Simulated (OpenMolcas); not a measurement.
**Pr⁴⁺: CASSCF terms and fine-structure levels**

Wanted: the level scheme of Pr⁴⁺ from active-space wave functions.

The numbers are computed with OpenMolcas 26.06 (state-averaged CASSCF, spin-orbit coupling by RASSI with atomic mean-field integrals), except any that are marked as measured or tabulated.

2 further runs of the same task are left out: 2 set aside as unsound or not needed.

## Step 1: The system

| Quantity | Value |
| --- | --- |
| Species | Pr⁴⁺ (praseodymium, Z = 59, 55 electrons) |
| Basis | ANO-RCC-VTZP [8s7p5d3f2g1h], 104 functions |
| Scalar Hamiltonian | X2C, point nucleus |
| Inactive shells | 1s 2s 2p 3s 3p 3d 4s 4p 4d 5s 5p |
| Active space | 1 electron in 7 orbitals (4f) |
| Some configurations of this space | 4f |
| Orbitals | optimised for each spin and parity, averaged over all roots |

The outer shells:

4f
```
4f [↑ ][  ][  ][  ][  ][  ][  ]
```

Each step is its own input file, run in one work folder so that later steps find the files of earlier ones. Labels, J, g values, rates, χT and fits are worked out afterwards by a script from the matrices that RASSI stores.

## Step 2: Basis and integrals

a.inp reads:

```
&GATEWAY
Coord
1

Pr 0.0 0.0 0.0
Basis=ANO-RCC-VTZP
Group=XYZ
NoMove
AngMom=0.0 0.0 0.0
AMFI
RX2C
&SEWARD
```

Launch:

```bash
> OMP_NUM_THREADS=1 MOLCAS_MEM=2252 MOLCAS_PROJECT=a pymolcas a.inp > a.log
```

The log of the run:

```text
Basis set label: PR.ANO-RCC...8S7P5D3F2G1H.

      Electronic valence basis set:
      ------------------
      Associated Effective Charge  59.000000 au
      Associated Actual Charge     59.000000 au
      Nuclear Model: Point charge

      Shell  nPrim  nBasis  Cartesian Spherical Contaminant
         s      25       8        X
         p      22       7        X
         d      15       5                 X
         f      11       3                 X
         g       4       2                 X
         h       2       1                 X
RX2C
                  Relativistic X2C integrals
                  Atomic mean-field integrals
```

## Step 3: A faulty input for the next step

a.inp reads:

```
&RASSCF
FileOrb=start.orb
Symmetry=2
Spin=3
nActEl=1 0 0
Inactive=15 12
Ras2=0 7
CIRoot=7 7 1
SDav=7
CIMx=300
Iter=77 100
PrWF=0.3
OrbListing=Nothing
MaxOrb=0
Atom
>>> COPY $Project.JobIph JOB001
```

It stopped with:

```text
--- RASSCF ---

 Nr of active orbitals     NAC=   7
 Spin degeneracy         ISPIN=   3
 There can be no such wave function.
 ************************************************
--- Stop Module: rasscf at  /rc=_RC_INPUT_ERROR_ ---
.####################.
.# User input error #.
.####################.
```

The cause: The spin multiplicity does not fit the number of active electrons: an even count needs an odd multiplicity and the reverse. The mended input follows.

## Step 4: CASSCF: doublets of odd parity, 7 roots

a.inp reads:

```
&RASSCF
FileOrb=start.orb
Symmetry=2
Spin=2
nActEl=1 0 0
Inactive=15 12
Ras2=0 7
CIRoot=7 7 1
SDav=7
CIMx=300
Iter=120 100
PrWF=0.3
OrbListing=Nothing
MaxOrb=0
Atom
>>> COPY $Project.JobIph JOB001
```

start.orb holds the contracted functions of the basis, ordered by shell, or the orbitals of the step before.

The log of the run, shortened:

```text
[...]
      Number of active orbitals                  7
[...]
      Spin quantum number                      0.5
[...]
      Active orbitals                            0   7
[...]
      Number of CSFs                             7
      Number of root(s) required                 7
[...]
      Convergence after  9 iterations
[...]
      Natural orbitals and occupation numbers for root  1
      sym 2:   1.000000   0.000000   0.000000   0.000000   0.000000   0.000000   0.000000
      Natural orbitals and occupation numbers for root  2
      sym 2:   0.000000   0.000000   1.000000  -0.000000  -0.000000   0.000000   0.000000
      Natural orbitals and occupation numbers for root  3
      sym 2:   1.000000  -0.000000  -0.000000   0.000000   0.000000   0.000000   0.000000
::    RASSCF root number  1 Total energy:  -9230.51742294
::    RASSCF root number  2 Total energy:  -9230.51742294
::    RASSCF root number  3 Total energy:  -9230.51742294
::    RASSCF root number  4 Total energy:  -9230.51742294
::    RASSCF root number  5 Total energy:  -9230.51742294
::    RASSCF root number  6 Total energy:  -9230.51742294
::    RASSCF root number  7 Total energy:  -9230.51742294
```

## Step 5: RASSI: spin-orbit coupling between the states

a.inp reads:

```
&RASSI
NrOfJobIphs=1 7
1 2 3 4 5 6 7
IphNames
JOB001
EJob
SpinOrbit
DIPRint=1.0
SOCoupling=1000.0
Subsets=2
MEES
Property=10
'ANGMOM' 1 'ANGMOM' 2 'ANGMOM' 3 'MLTPL  1' 1 'MLTPL  1' 2 'MLTPL  1' 3
'AMFI' 1 'AMFI' 2 'AMFI' 3 'MLTPL  2' 6
SOProperty=3
'ANGMOM' 1 'ANGMOM' 2 'ANGMOM' 3
```

The log of the run, shortened:

```text
SPIN-FREE ENERGIES:
  (Shifted by EMIN (a.u.) =      -9230.5174229361)
 SF State       Relative EMIN(au)   Rel lowest level(eV)    D:o, cm**(-1)      L_eff
     1             0.0000000000        0.0000000000              0.0000         3.0
     2             0.0000000000        0.0000000000              0.0000         3.0
     3             0.0000000000        0.0000000000              0.0000         3.0
     4             0.0000000000        0.0000000000              0.0000         3.0
     5             0.0000000000        0.0000000000              0.0000         3.0
     6             0.0000000000        0.0000000000              0.0000         3.0
     7             0.0000000000        0.0000000000              0.0000         3.0
     Dipole printing threshold changed to   1.00000000E+00
Eigenvalues of complex Hamiltonian:
   -----------------------------------
  (Shifted by EMIN (a.u.) =      -9230.5174229361)
 SO State       Relative EMIN(au)   Rel lowest level(eV)    D:o, cm**(-1)     J-value
     1            -0.0082876426        0.0000000000              0.0000         1.8
     2            -0.0082876426        0.0000000000              0.0000         1.8
     3            -0.0082876426        0.0000000000              0.0000         2.0
     4            -0.0082876426        0.0000000000              0.0000         2.0
     5            -0.0082876426        0.0000000000              0.0000         2.1
     6            -0.0082876426        0.0000000000              0.0000         2.1
     7             0.0062157320        0.3946569276           3183.1228         2.9
     8             0.0062157320        0.3946569276           3183.1228         2.6
     9             0.0062157320        0.3946569276           3183.1228         2.6
    10             0.0062157320        0.3946569276           3183.1228         2.9
    11             0.0062157320        0.3946569276           3183.1228         2.8
[...]
```

Time for these steps: 2.2 s (1 thread, shared host).

Spin-free terms, from the roots grouped by L:

```csv
configuration,term,E (cm⁻¹)
4f,²F°,0.0
```

Fine-structure levels, from the RASSI matrices grouped by J:

```tsv
Configuration	Term	J	E (cm⁻¹)	g	Leading %
4f	²F°	5/2	0.0	0.857	100
4f	²F°	7/2	3183	1.143	100
```

## Step 6: Summary of results

| quantity | value |
| --- | --- |
| method | CASSCF |
| lowest level | 4f ²F°_5/2, 100 % of that term, g = 0.857 |
| ground level listed by NIST | 2F°5/2 |
| first excited level | 4f ²F°_7/2 at 3183 cm⁻¹ |
| spin-orbit lowering of the lowest level | 1819 cm⁻¹ |

**Reading.** The multiplet ²F° is regular. Only the configurations of the active space and the roots asked for are present. Only valence configurations of the active space appear, up to the ionisation limit; * or ° marks odd parity.
